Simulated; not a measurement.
# Zn3CdSe4: from a guess to a relaxed structure, part 3 of 3

The task: take a trial cell of Zn3CdSe4 to zero force and stress.

DFT PBE, scalar-relativistic, plane waves, PAW. The steps go on from the part before.

### 4 Relaxation on the finer mesh

The end of the coarse run is made exact in the group found at a tolerance of 0.06 Å and reduced to its primitive cell.

File input.yaml:

```yaml
crystal:
  lattice:
    - [-2.9247241081, 2.9247241081, 5.837573957]
    - [2.9247241081, -2.9247241081, 5.837573957]
    - [2.9247241081, 2.9247241081, -5.837573957]
  atoms:
    - { symbol: Zn, position: [0.0, 0.0, 0.0] }
    - { symbol: Zn, position: [0.25, 0.75, 0.5] }
    - { symbol: Zn, position: [0.75, 0.25, 0.5] }
    - { symbol: Cd, position: [0.5, 0.5, 0.0] }
    - { symbol: Se, position: [0.1053648447, 0.1053648447, 0.4726076942] }
    - { symbol: Se, position: [0.3672428495, 0.8946351553, 0.0] }
    - { symbol: Se, position: [0.6327571505, 0.6327571505, 0.5273923058] }
    - { symbol: Se, position: [0.8946351553, 0.3672428495, 0.0] }
basis:
  ecutwfc: 420
kpoints:
  mp_grid: { grid: [8, 8, 8] }
hamiltonian:
  xc: pbe
scf:
  occupations: { method: gaussian, width: 0.02 }
output:
  forces: true
  stress: true
  eigenvalues: true
  write_density: true
  write_potential: true
  elf: true
  volumetric_format: npy
relax:
  adjacent_minimum: "off"
  f_tol: 0.01
  max_steps: 80
  cell: { stress_tol: 0.05 }
```

Started as:

```
$ dft run input.yaml --threads 1 --pin off --max-ram 2560MiB --backend cpu --events-out ev --progress --plain --runs-dir out
```

Standard output:

```text
Warning: RAYON_NUM_THREADS=1 ignored (pool sized by the plan → 1); use --threads N
Engine: dft, aarch64-unknown-linux-gnu
Pseudopotentials: kind: paw
Pseudopotential: Zn, paw, valence charge 12, recommended cutoff 420 eV (normal), Zn.paw
Pseudopotential: Cd, paw, valence charge 20, recommended cutoff 420 eV (normal), Cd.paw
Pseudopotential: Se, paw, valence charge 16, recommended cutoff 420 eV (normal), Se.paw
Functional definition: PBE
  parameter kappa = 0.804
  parameter beta = 0.06672455060314922
  exchange = pbe_x(kappa = kappa, mu = beta*pi^2/3)
  correlation = pbe_c(beta = beta)
Crystal: 8 atoms, lattice volume = 199.739 Å³
Basis set: ecut = 420 eV, 3891 PW (Γ), exchange–correlation on 96×96×96 points (8 copies of the dense FFT grid, shifted against one another)
Bands: 72, of which v1, the nominal top of the filled ones, is band 60 counted from 1 (59 counted from 0)
Symmetry: 8 space group operations
Space group: I-42m (ITA 121), of the structure as read, at distance tolerance 5.8e-5 Å
k-points: 59 of 512 (time reversal used)
Non-local potential: Zn, projectors of the file, l = 0: 2, l = 1: 2, l = 2: 3, l = 3: 1
Non-local potential: Cd, projectors of the file, l = 0: 3, l = 1: 2, l = 2: 2, l = 3: 1
Non-local potential: Se, projectors of the file, l = 0: 2, l = 1: 2, l = 2: 3, l = 3: 1
PAW form: soft (Blöchl's): semilocal exchange-correlation on the pseudo side does not see the compensation charge
PAW one-centre angular grid: Zn, 590 points (default); XC on 64 Gauss nodes
PAW one-centre angular grid: Cd, 590 points (default); XC on 64 Gauss nodes
PAW one-centre angular grid: Se, 590 points (default); XC on 64 Gauss nodes
Initial density: superposition of atomic densities (neutral atoms: chi_scale 0, normalization atom), corrected by the library's trained network
Initial wavefunctions: pseudopotential atomic-orbital guess
Functional: x = pbe(κ = 0.804, μ = 0.2195149727645171), c = pbe(β = 0.06672455060314922)
SCF iter   1: F=—  HF=-40093.347008 eV  |F-HF|=—  |Δ(HF+E_count)|=         —  Δρ=8.91e-4  dr2=2.82e-3  ethr=1.77e-3  ⟨swp⟩=6.1  Hψ=14998  notcnv=0  defer=5
preconditioner: auto → Resta (q_TF=auto, 2.506 Å⁻¹)  ε∞=5.1  [insulator: Δε(μ)=0.913 eV  Ē_g=11.011 eV  σ=0.020 eV  W_gap=1.00  n_scr=60 (ndim 8)  ℏωp=22.3 eV  f_vac=0.151  D(μ)=0.00/eV (n_scr^D=0)  ε∞_Penn≈5.1]
SCF iter   2: F=—  HF=-40093.348505 eV  |F-HF|=—  |Δ(HF+E_count)|=   1.50e-3  Δρ=5.55e-4  dr2=8.60e-4  ethr=2.35e-6  ⟨swp⟩=2.1  Hψ=8035  notcnv=0  defer=256
SCF iter   3: F=—  HF=-40093.348631 eV  |F-HF|=—  |Δ(HF+E_count)|=   1.26e-4  Δρ=4.08e-4  dr2=2.11e-4  ethr=7.17e-7  ⟨swp⟩=2.0  Hψ=5977  notcnv=0  defer=256
SCF iter   4: F=—  HF=-40093.348549 eV  |F-HF|=—  |Δ(HF+E_count)|=   8.17e-5  Δρ=1.18e-4  dr2=2.60e-5  ethr=1.76e-7  ⟨swp⟩=2.0  Hψ=5467  notcnv=0  defer=256
SCF iter   5: F=—  HF=-40093.348536 eV  |F-HF|=—  |Δ(HF+E_count)|=   1.36e-5  Δρ=5.91e-5  dr2=9.91e-6  ethr=2.17e-8  ⟨swp⟩=2.0  Hψ=4459  notcnv=0  defer=256
SCF iter   6: F=—  HF=-40093.348552 eV  |F-HF|=—  |Δ(HF+E_count)|=   1.67e-5  Δρ=1.98e-5  dr2=7.29e-7  ethr=8.26e-9  ⟨swp⟩=2.0  Hψ=5998  notcnv=0  defer=256
SCF iter   7: F=-40093.348553 eV  HF=-40093.348553 eV  |F-HF|=1.07e-7  |Δ(HF+E_count)|=   7.89e-7  Δρ=6.99e-6  dr2=6.95e-8  ethr=8.33e-11  ⟨swp⟩=10.5  Hψ=33794  notcnv=0
SCF 1 converged in 7 iterations: F = -40093.348553 eV  dr2 = 6.95e-8
relax step   1: F+E_penalty+E_count = -40093.34855332 eV  Δ(F+E_penalty+E_count) = +0.000e0 eV  max|allowed force component| = 2.261e-2 eV/Å  Δτ_max = 0.0000 Å  P = +0.005 GPa  Ω = 199.739 Å³  (7 SCF iters, dr2 threshold 1.00e-7 eV, accepted)
Crystal: 8 atoms, lattice volume = 199.633 Å³
Initial density: handed on by an earlier stage of this run
Initial wavefunctions: those handed on with the density
iter 1 solved again at ethr=1.69e-7 eV; its pass at ethr=3.10e-3 eV (dr2=2.03e-4 eV) is discarded
SCF iter   1: F=—  HF=-40093.348868 eV  |F-HF|=—  |Δ(HF+E_count)|=         —  Δρ=3.72e-4  dr2=2.04e-4  ethr=1.69e-7  ⟨swp⟩=2.0  Hψ=17247  notcnv=0
preconditioner: auto → Resta (q_TF=auto, 2.506 Å⁻¹)  ε∞=5.1  [insulator: Δε(μ)=0.926 eV  Ē_g=11.010 eV  σ=0.020 eV  W_gap=1.00  n_scr=60 (ndim 8)  ℏωp=22.3 eV  f_vac=0.149  D(μ)=0.00/eV (n_scr^D=0)  ε∞_Penn≈5.1]
SCF iter   2: F=—  HF=-40093.348821 eV  |F-HF|=—  |Δ(HF+E_count)|=   4.67e-5  Δρ=1.70e-4  dr2=3.69e-5  ethr=1.69e-7  ⟨swp⟩=2.2  Hψ=5229  notcnv=0
SCF iter   3: F=—  HF=-40093.348795 eV  |F-HF|=—  |Δ(HF+E_count)|=   2.62e-5  Δρ=5.54e-5  dr2=3.45e-6  ethr=3.07e-8  ⟨swp⟩=2.0  Hψ=7168  notcnv=0
SCF iter   4: F=—  HF=-40093.348762 eV  |F-HF|=—  |Δ(HF+E_count)|=   3.28e-5  Δρ=2.10e-5  dr2=6.72e-7  ethr=2.87e-9  ⟨swp⟩=2.0  Hψ=5841  notcnv=0
SCF iter   5: F=—  HF=-40093.348763 eV  |F-HF|=—  |Δ(HF+E_count)|=   3.58e-7  Δρ=8.63e-6  dr2=1.17e-7  ethr=5.60e-10  ⟨swp⟩=2.0  Hψ=6136  notcnv=0
SCF iter   6: F=-40093.348763 eV  HF=-40093.348763 eV  |F-HF|=4.68e-9  |Δ(HF+E_count)|=   2.33e-8  Δρ=2.49e-6  dr2=9.64e-9  ethr=2.66e-11  ⟨swp⟩=7.0  Hψ=24149  notcnv=0
SCF 2 converged in 6 iterations: F = -40093.348763 eV  dr2 = 9.64e-9
relax step   2: F+E_penalty+E_count = -40093.34876263 eV  Δ(F+E_penalty+E_count) = -2.093e-4 eV  max|allowed force component| = 9.486e-3 eV/Å  Δτ_max = 0.0054 Å  P = +0.042 GPa  Ω = 199.633 Å³  energy of the carried Pulay correction = +3.080e-5 eV  (6 SCF iters, dr2 threshold 3.19e-8 eV, accepted)
Initial wavefunctions: pseudopotential atomic-orbital guess (no wavefunctions were taken with the density)
iter 1 solved again at ethr=7.32e-8 eV; its pass at ethr=3.10e-3 eV (dr2=8.79e-5 eV) is discarded
SCF iter   1: F=—  HF=-40093.348759 eV  |F-HF|=—  |Δ(HF+E_count)|=         —  Δρ=2.82e-6  dr2=1.07e-8  ethr=7.32e-8  ⟨swp⟩=3.0  Hψ=27416  notcnv=0
eigensolver tolerance schedule: the retry pair's looser diagonalisation over-reported the residual by 8218.41 of it (diagonalisation noise at 0.24 of the residual, at the tolerance the schedule requests for it); recorded, not acted on — ethr = c·dr2/N_el stays at c = 1.0e-1
preconditioner: auto → Resta (q_TF=auto, 2.506 Å⁻¹)  ε∞=5.1  [insulator: Δε(μ)=0.926 eV  Ē_g=11.009 eV  σ=0.020 eV  W_gap=1.00  n_scr=60 (ndim 8)  ℏωp=22.3 eV  f_vac=0.149  D(μ)=0.00/eV (n_scr^D=0)  ε∞_Penn≈5.1]
SCF iter   2: F=—  HF=-40093.348731 eV  |F-HF|=—  |Δ(HF+E_count)|=   2.85e-5  Δρ=1.67e-6  dr2=4.43e-9  ethr=8.91e-12  ⟨swp⟩=2.5  Hψ=8134  notcnv=0
SCF iter   3: F=—  HF=-40093.348731 eV  |F-HF|=—  |Δ(HF+E_count)|=   4.68e-9  Δρ=1.02e-6  dr2=1.56e-9  ethr=3.69e-12  ⟨swp⟩=2.0  Hψ=5948  notcnv=0
SCF iter   4: F=—  HF=-40093.348731 eV  |F-HF|=—  |Δ(HF+E_count)|=  3.35e-10  Δρ=2.98e-7  dr2=2.17e-10  ethr=1.30e-12  ⟨swp⟩=2.0  Hψ=5841  notcnv=0
SCF iter   5: F=-40093.348731 eV  HF=-40093.348731 eV  |F-HF|=7.28e-11  |Δ(HF+E_count)|=  3.06e-10  Δρ=1.28e-7  dr2=4.25e-11  ethr=1.00e-12  ⟨swp⟩=5.5  Hψ=18604  notcnv=0
SCF 3 converged in 5 iterations: F = -40093.348731 eV  dr2 = 4.25e-11
relax step   3: F+E_penalty+E_count = -40093.34873096 eV  Δ(F+E_penalty+E_count) = +3.166e-5 eV  max|allowed force component| = 9.463e-3 eV/Å  Δτ_max = 0.0000 Å  P = +0.042 GPa  Ω = 199.633 Å³  stress off target by 4.34e-2 GPa  SCF on the basis re-selected at this cell (its energy is not comparable with the rows above)  (5 SCF iters)
basis re-selected at this cell: Δ(F+E_penalty+E_count) = +3.166e-5 eV, ΔP = -0.000 GPa vs the last step (what re-selecting the basis moved, of the pressure what is left beyond the Pulay correction that the steps carried, after the strain that the cell walked since its last selection, with what the two solves' SCF thresholds leave and, on support functions, any second-order correction that the steps lacked; it is no measure of the basis error at this ecutwfc). This SCF's stress stands 4.34e-2 GPa from its target on what of the cell is left free (relax.cell.stress_tol is 5.00e-2 GPa) and its largest allowed force component is 9.46e-3 eV/Å (relax.f_tol is 1.00e-2 eV/Å): within both
SCF converged after 5 iterations
Free energy (F): -40093.348731 eV
Harris-Foulkes:  -40093.348731 eV  (|F-HF|=7.28e-11)
Internal energy: -40093.348731 eV  (E = F + TS)
E sigma→0 (E₀):  -40093.348731 eV
Fermi energy:    6.970969 eV
--- Per-component energies (eV) ---
  E_band       = -2080.836000
  E_kinetic    = 1370.728060
  E_local      = -19772.844009  (includes V_loc(G=0)·N_el)
  E_nonlocal   = -505.761643
  E_hartree    = 9227.019462
  E_xc         = -1003.519577
  E_vxc        = -768.071454  (∫ρ·V_xc dr)
  E_paw        = -17214.531328  (= ΣΔE_a)
  E_vpaw       = -858.922311  (= ΣTr[D̂ρ^β])
  E_aug_tail   = -0.003407  (compensation charges beyond the density's cutoff)
  E_ewald      = -12194.436289
  E_smearing   = -0.000000  (= −TS)
  E_closure    = -0.000000  (closes the sum)
  Σ components = -40093.348731   (vs F -40093.348731, Δ=0.00e0)
--- Forces (eV/Å), atoms counted from 1 ---
  atom   1  Zn     0.00000000    -0.00000000     0.00000000
  atom   2  Zn    -0.00000000    -0.00000000     0.00000000
  atom   3  Zn    -0.00000000    -0.00000000     0.00000000
  atom   4  Cd    -0.00000000    -0.00000000     0.00000000
  atom   5  Se    -0.00728423    -0.00728423    -0.00946252
  atom   6  Se     0.00728423    -0.00728423     0.00946252
  atom   7  Se     0.00728423     0.00728423    -0.00946252
  atom   8  Se    -0.00728423     0.00728423     0.00946252
  max |Σ_I F_I| component: 1.82e-17 eV/Å
--- Stress (GPa, compression-positive) ---
        0.043406      -0.000000      -0.000000
       -0.000000       0.043406       0.000000
       -0.000000       0.000000       0.038079
  P = ⅓ Tr σ = 0.0416 GPa (0.416 kbar)
--- Band table (eV; the first three rows and the last of 59) ---
  k-point 0: bands = ["-95.1177", "-56.1867", "-56.1867", "-56.1855", "-40.2234", "-40.2233", "-40.2233", "-40.2233", "-40.2231", "-40.2230", "-40.2228", "-40.2228", "-40.2155", "-40.2155", "-40.2154", "-40.2154", "-40.2154", "-40.2154", "-40.2154", "-40.2153", "-40.2136", "-40.2136", "-40.2134", "-40.2134", "-6.3566", "-5.5181", "-5.5117", "-5.5117", "-1.1272", "-1.1100", "-1.1100", "-1.0912", "-1.0879", "0.1859", "0.1859", "0.1910", "0.2716", "0.2908", "0.3234", "0.3234", "0.3401", "0.4270", "0.4451", "0.4484", "0.4735", "0.5743", "0.6435", "0.6435", "1.8977", "1.9524", "2.6159", "3.9633", "4.0844", "4.0844", "4.0972", "4.5807", "4.5807", "6.4718", "6.5077", "6.5077", "7.4340", "9.6248", "9.9534", "11.7009", "11.8294", "11.9155", "11.9155", "12.3451", "12.3451", "12.3520", "13.3278", "13.3278"]
  k-point 1: bands = ["-95.1177", "-56.1867", "-56.1867", "-56.1855", "-40.2234", "-40.2233", "-40.2233", "-40.2233", "-40.2231", "-40.2230", "-40.2228", "-40.2228", "-40.2155", "-40.2155", "-40.2154", "-40.2154", "-40.2154", "-40.2154", "-40.2153", "-40.2153", "-40.2136", "-40.2136", "-40.2134", "-40.2134", "-6.3018", "-5.5463", "-5.5435", "-5.5157", "-1.1287", "-1.1212", "-1.1105", "-1.0864", "-1.0836", "0.1816", "0.1870", "0.1950", "0.2775", "0.2851", "0.3069", "0.3246", "0.3520", "0.4330", "0.4439", "0.4523", "0.4667", "0.5937", "0.6107", "0.6245", "1.9085", "1.9859", "2.5688", "3.8641", "3.8863", "4.1576", "4.5305", "4.6422", "4.7660", "5.5849", "6.2800", "6.4653", "8.2706", "9.8324", "10.4607", "11.2751", "11.3478", "12.0030", "12.0553", "12.2202", "12.5053", "12.6191", "13.1950", "13.3793"]
  k-point 2: bands = ["-95.1177", "-56.1867", "-56.1867", "-56.1855", "-40.2234", "-40.2234", "-40.2233", "-40.2233", "-40.2230", "-40.2230", "-40.2229", "-40.2229", "-40.2155", "-40.2155", "-40.2154", "-40.2154", "-40.2154", "-40.2153", "-40.2153", "-40.2153", "-40.2136", "-40.2136", "-40.2134", "-40.2134", "-6.1525", "-5.6273", "-5.6092", "-5.5341", "-1.1508", "-1.1198", "-1.1105", "-1.0764", "-1.0747", "0.1883", "0.1903", "0.2011", "0.2452", "0.2749", "0.2881", "0.3613", "0.3806", "0.4342", "0.4431", "0.4570", "0.4584", "0.5640", "0.5874", "0.6210", "1.8865", "1.9081", "2.3960", "3.7188", "4.2442", "4.3215", "4.4863", "4.8552", "5.1920", "5.2561", "5.7286", "6.3256", "9.2182", "10.0798", "10.5154", "10.5372", "11.6850", "12.1003", "12.1092", "12.1778", "12.7289", "13.0892", "13.5416", "13.8334"]
  k-point 58: bands = ["-95.1177", "-56.1867", "-56.1867", "-56.1855", "-40.2235", "-40.2233", "-40.2233", "-40.2232", "-40.2231", "-40.2230", "-40.2228", "-40.2228", "-40.2156", "-40.2154", "-40.2154", "-40.2154", "-40.2154", "-40.2153", "-40.2153", "-40.2153", "-40.2136", "-40.2136", "-40.2134", "-40.2134", "-6.0333", "-5.8902", "-5.5134", "-5.5134", "-1.1902", "-1.1177", "-1.1177", "-1.1031", "-1.0803", "0.1889", "0.2125", "0.2125", "0.2261", "0.2455", "0.3032", "0.3032", "0.3215", "0.3318", "0.4231", "0.4656", "0.4813", "0.4832", "0.5602", "0.5602", "1.9008", "2.2422", "3.7154", "3.7602", "4.5087", "4.5301", "4.5301", "4.6364", "5.2271", "5.2271", "5.5610", "5.5610", "9.6445", "9.6445", "9.7648", "9.9979", "10.1880", "10.4612", "10.5737", "10.6533", "14.2168", "14.2168", "14.3152", "14.4554"]
--- Relaxed structure (2 steps of the walk, 2 accepted, 1 SCFs on fresh bases) ---
  F+E_penalty+E_count = -40093.34873096 eV   max|allowed force component| = 9.463e-3 eV/Å   (the final SCF, on the basis selected at the relaxed cell)
  cell:  # Å, volume = 199.6332 Å³
    - [-2.924819085728625, 2.924819085728625, 5.834110811965996]
    - [2.924819085728625, -2.924819085728625, 5.834110811965996]
    - [2.924819085728625, 2.924819085728625, -5.834110811965996]
  atoms:
    - { symbol: Zn, position: [4.643205295863562e-21, 2.3178324035487794e-20, 1.853511873962423e-20] }
    - { symbol: Zn, position: [0.24999999999999997, 0.75, 0.49999999999999994] }
    - { symbol: Zn, position: [0.75, 0.24999999999999997, 0.49999999999999994] }
    - { symbol: Cd, position: [0.5, 0.5, 1.8535118739624246e-20] }
    - { symbol: Se, position: [0.10616182636279836, 0.10616182636279836, 0.47358364282131954] }
    - { symbol: Se, position: [0.36742181645852123, 0.8938381736372016, 0.0] }
    - { symbol: Se, position: [0.6325781835414788, 0.6325781835414788, 0.5264163571786803] }
    - { symbol: Se, position: [0.8938381736372016, 0.36742181645852123, 0.0] }
```

It took 4.3 min on 1 thread of Arm Neoverse V2, shared host; peak memory 0.86 GiB.

Relaxation path:

| step | E - E(step 1) (eV/cell) | largest force component (eV/Å) | pressure (GPa) | volume (Å³) |
| --- | --- | --- | --- | --- |
| 1 | 0.0000 | 0.0226 | 0.00 | 199.74 |
| 2 | -0.0002 | 0.0095 | 0.04 | 199.63 |
| 3 | -0.0002 | 0.0095 | 0.04 | 199.63 |

Step 1 is the start. Step 3 repeats the geometry before it on a plane-wave basis chosen anew for that cell, so its energy need not be comparable with the rows above.

Lengths and angles in the start's conventional setting:

|  | before | after | change |
| --- | --- | --- | --- |
| a (Å) | 5.849 | 5.850 | 0.0 % |
| b (Å) | 5.849 | 5.850 | 0.0 % |
| c (Å) | 11.675 | 11.668 | -0.1 % |
| volume (Å³/atom) | 24.97 | 24.95 | -0.1 % |
| shortest distance (Å) | 2.482 | 2.482 | 0.0 % |
| space group (0.01 Å) | I-42m | I-42m | same |

The run keeps the 8 symmetry operations of the start, so it could not have lowered the symmetry.

Axes a, b and c in the maps are those of this run's conventional cell (a, b, c = 5.850, 5.850, 11.668 Å).

Density in a lattice plane of the grid's cell (edges 5.85 and 11.67 Å, at 0.000 of the third edge), which holds Zn and Cd.

Ten even steps from '0' (0.01 e/Å³) to '9' (45.94 e/Å³):
```
000000000000
000000000000
000000000000
000000000000
000001810000
000000000000
000000000000
000000000000
100000000000
520000000002
100000000000
000000000000
000000000000
000000000000
000001810000
000000000000
000000000000
000000000000
000000000000
910000000001
```
Columns run along the first of these edges and rows up along the second, over one cell in 12 and 20 even steps from the bottom left corner. Atoms in the plane (fractional): Zn at (0.00, 0.00), Zn at (0.50, 0.25), Zn at (0.50, 0.75), Cd at (0.00, 0.50).

ELF in the same plane.

Ten even steps from '0' (0.00) to '9' (0.92):
```
012210001221
124541014542
025642124652
002321012320
000110001100
001211011210
013432123431
112431013421
541110001114
962100000126
541110001114
112431013421
013432123431
001211011210
000110001100
002321012320
025642124652
124541014542
012210001221
001100000110
```
Columns run along the first of these edges and rows up along the second, over one cell in 12 and 20 even steps from the bottom left corner. Atoms in the plane (fractional): Zn at (0.00, 0.00), Zn at (0.50, 0.25), Zn at (0.50, 0.75), Cd at (0.00, 0.50).

Both are smooth fields of the valence electrons: close to the nuclei they are not physical.

Maxima of ELF outside the ion cores: 0.83 on the Se–Zn line, 0.9 Å from Se; 0.83 in the shell around Se, 0.9 Å from Se.

### 5 Changing settings: xc_grid 1, mp_grid.grid [4, 4, 4], accuracy low

File input.yaml:

```yaml
crystal:
  lattice:
    - [-2.9248190857, 2.9248190857, 5.834110812]
    - [2.9248190857, -2.9248190857, 5.834110812]
    - [2.9248190857, 2.9248190857, -5.834110812]
  atoms:
    - { symbol: Zn, position: [0.0, 0.0, 0.0] }
    - { symbol: Zn, position: [0.25, 0.75, 0.5] }
    - { symbol: Zn, position: [0.75, 0.25, 0.5] }
    - { symbol: Cd, position: [0.5, 0.5, 0.0] }
    - { symbol: Se, position: [0.1061618264, 0.1061618264, 0.4735836428] }
    - { symbol: Se, position: [0.3674218165, 0.8938381736, 0.0] }
    - { symbol: Se, position: [0.6325781835, 0.6325781835, 0.5264163572] }
    - { symbol: Se, position: [0.8938381736, 0.3674218165, 0.0] }
basis:
  ecutwfc: 420
  xc_grid: 1
kpoints:
  mp_grid: { grid: [4, 4, 4] }
hamiltonian:
  xc: pbe
scf:
  occupations: { method: gaussian, width: 0.02 }
output:
  forces: true
  eigenvalues: true
  stress: true
accuracy: low
```

Started as:

```
$ dft run input.yaml --threads 1 --pin off --max-ram 2560MiB --backend cpu --events-out ev --progress --plain --runs-dir out
```

Standard output (excerpt; [...] marks lines left out):

```text
Warning: RAYON_NUM_THREADS=1 ignored (pool sized by the plan → 1); use --threads N
[...]
[... 5 set-up lines as earlier in the session ...]
[...]
Crystal: 8 atoms, lattice volume = 199.633 Å³
[...]
  atom   5  Se    -0.00741403    -0.00741403    -0.00939997
  atom   6  Se     0.00741403    -0.00741403     0.00939997
  atom   7  Se     0.00741403     0.00741403    -0.00939997
  atom   8  Se    -0.00741403     0.00741403     0.00939997
[...]
--- Stress (GPa, compression-positive) ---
        0.037244       0.000000       0.000000
        0.000000       0.037244      -0.000000
       -0.000000      -0.000000       0.030597
  P = ⅓ Tr σ = 0.0350 GPa (0.350 kbar)
--- Band table (eV; the first three rows and the last of 13) ---
[...]
```

Run time: 14 s. Hardware: 1 thread of Arm Neoverse V2, shared host; peak memory 0.48 GiB.

| run | ending | energy change | pressure (GPa) | gap (eV) | force (eV/Å) | cycles | time |
| --- | --- | --- | --- | --- | --- | --- | --- |
| step 4 | converged | 0 | 0.0 | 0.93 | 0.01 | - | 4.3 min |
| variant | converged | +0.6 meV/atom | 0.0 | 0.93 | 0.01 | 7 | 14 s |

Changing the numerical grids, k-point mesh and accuracy level moves the energy by +0.6 meV/atom.

### 6 Summary of results

The summary covers parts 1 to 3. Changes of volume or cell count from the first structure of part 1.

| quantity | value |
| --- | --- |
| symmetry at the end (tolerance 0.02 Å) | space group I-42m (No. 121) |
| conventional cell | a = 5.850 Å, b = 5.850 Å, c = 11.668 Å, α = 90.00°, β = 90.00°, γ = 90.00° |
| volume | 24.95 Å³/atom |
| energy over the elements | -0.69 eV/atom |
| gap on the mesh | 0.93 eV |

**Reading.** The space group I-42m (No. 121) is kept, and the volume per atom grows by 10.3 % from the first guess. It lies below the elements, which doesn't yet make it stable: competing phases were not computed in this session. No finished test with a distortion of lower symmetry is shown, so the end may be a saddle point.
